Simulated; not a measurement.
# ZrBr3: a trial structure relaxed, part 4 of 4

Where does this trial cell of ZrBr3 go when cell and atoms are let free?

DFT PBE, scalar-relativistic, plane waves, PAW. Earlier steps stand in the parts before.

## (6) Changing settings: ecutwfc 350 eV, occupations.method tetrahedron_uncorrected, width left out

Input file input.yaml:

```yaml
crystal:
  lattice:
    - [3.7679701866, -3.7736487598, 0.0]
    - [3.7679701866, 3.7736487598, 0.0]
    - [0.0, 0.0, 5.33259932]
  atoms:
    - { symbol: Zr, position: [0.5, 0.5, 0.5], spin: 0.4 }
    - { symbol: Br, position: [0.0, 0.5, 0.5] }
    - { symbol: Br, position: [0.5, 0.0, 0.5] }
    - { symbol: Br, position: [0.5, 0.5, 0.0] }
basis:
  ecutwfc: "350 eV"
kpoints:
  mp_grid: { grid: [10, 10, 10] }
hamiltonian:
  xc: pbe
scf:
  occupations: { method: tetrahedron_uncorrected }
output:
  forces: true
  eigenvalues: true
  stress: true
magnetization:
  spin_polarized: true
```

Started as:

```sh
> dft run input.yaml --threads 1 --pin off --max-ram 2560MiB --backend cpu --events-out ev --progress --plain --runs-dir out
```

Output, cut to the lines that bear on the results:

```text
Warning: basis.ecutwfc = 350 eV is below the records' recommended 420 eV, and the density's cutoff is lower with it unless basis.ecutrho_ratio is high enough to keep the records' density cutoff: compare with a run at a higher cutoff
Warning: RAYON_NUM_THREADS=1 ignored (pool sized by the plan → 1); use --threads N
[...]
Pseudopotentials: kind: paw
Pseudopotential: Zr, paw, valence charge 12, recommended cutoff 420 eV (normal), Zr.paw
Pseudopotential: Br, paw, valence charge 7, recommended cutoff 420 eV (normal), Br.paw
Functional definition: PBE
[...]
Crystal: 4 atoms, lattice volume = 151.648 Å³
[...]
WARN: the starting moments were not kept: the SCF closed with an absolute magnetisation of 1.0e-5 μB, where they sum to 0.4 μB in size (1 site). That is at most 0.1 of that sum. Measured as dr2_m measures the in/out step, that magnetisation stands 1.8e-11 eV from none, at or under the [...]
Free energy (F): -12538.131155 eV
[...]
E sigma→0 (E₀):  -12538.131155 eV
Entropy (-TS):   -0.000029 eV (-0.007 meV/atom)
Fermi energy:    4.109604 eV
[...]
--- Forces (eV/Å), atoms counted from 1 ---
  atom   1  Zr     0.00000000    -0.00000000     0.00000000
  atom   2  Br     0.00000000    -0.00000000     0.00000000
  atom   3  Br     0.00000000    -0.00000000     0.00000000
  atom   4  Br     0.00000000    -0.00000000     0.00000000
[...]
--- Stress (GPa, compression-positive) ---
        0.044627       0.000000       0.000000
        0.000000       0.012196      -0.000000
        0.000000      -0.000000       0.030422
  P = ⅓ Tr σ = 0.0291 GPa (0.291 kbar)
--- Band table (eV; the first three rows and the last of 372) ---
[... band rows left out ...]
[...]
```

It took 3.1 min on 1 thread of Intel Xeon at 2.50GHz (Skylake/Cascade Lake), shared host; peak memory 0.88 GiB.

| run | ending | energy change | pressure (GPa) | gap (eV) | abs. moment (μB) | force (eV/Å) | cycles | time |
| --- | --- | --- | --- | --- | --- | --- | --- | --- |
| step 5 | converged | 0 | 0.0 | 0.00 | 0.23 | 0.00 | - | 13 min |
| variant | converged | +7.4 meV/atom (σ→0) | 0.0 | 0.00 | 0.00 | 0.00 | 15 | 3.1 min |

Changing the cutoff and smearing moves the energy by +7.4 meV/atom (σ→0 values), and the absolute moment goes from 0.23 to 0.00 μB. More than one kind of setting changed, and this run alone doesn't tell their shares apart. The log warns that the cutoff is under what these potentials recommend, so the shift holds truncation error. These settings are too coarse to quote as the system's properties.

## (7) Outcome

The summary covers parts 1 to 4. Changes of volume or cell count from the first structure of part 1.

| quantity | value |
| --- | --- |
| symmetry at the end (tolerance 0.05 Å) | space group Pm-3m (No. 221) |
| conventional cell | a = 5.333 Å, b = 5.333 Å, c = 5.333 Å, α = 90.00°, β = 90.00°, γ = 90.00° |
| volume | 37.91 Å³/atom |
| energy over the elements | -1.20 eV/atom |
| gap on the mesh | none (metal) |
| total moment | 0.23 μB/cell |

The symmetry goes from space group Cmmm (No. 65) to space group Pm-3m (No. 221) (read at 0.05 Å; 0.001 Å gives Cmmm (No. 65)), and the volume per atom grows by 16.0 % from the first guess. It lies below the elements, which doesn't yet make it stable: competing phases were not computed in this session. No finished test with a distortion of lower symmetry is shown, so the end may be a saddle point. An odd count of electrons in a cell without spin polarisation forces a partly filled band, so those cells are metals by count; spin or a larger cell could change that. Other magnetic orders were not searched.
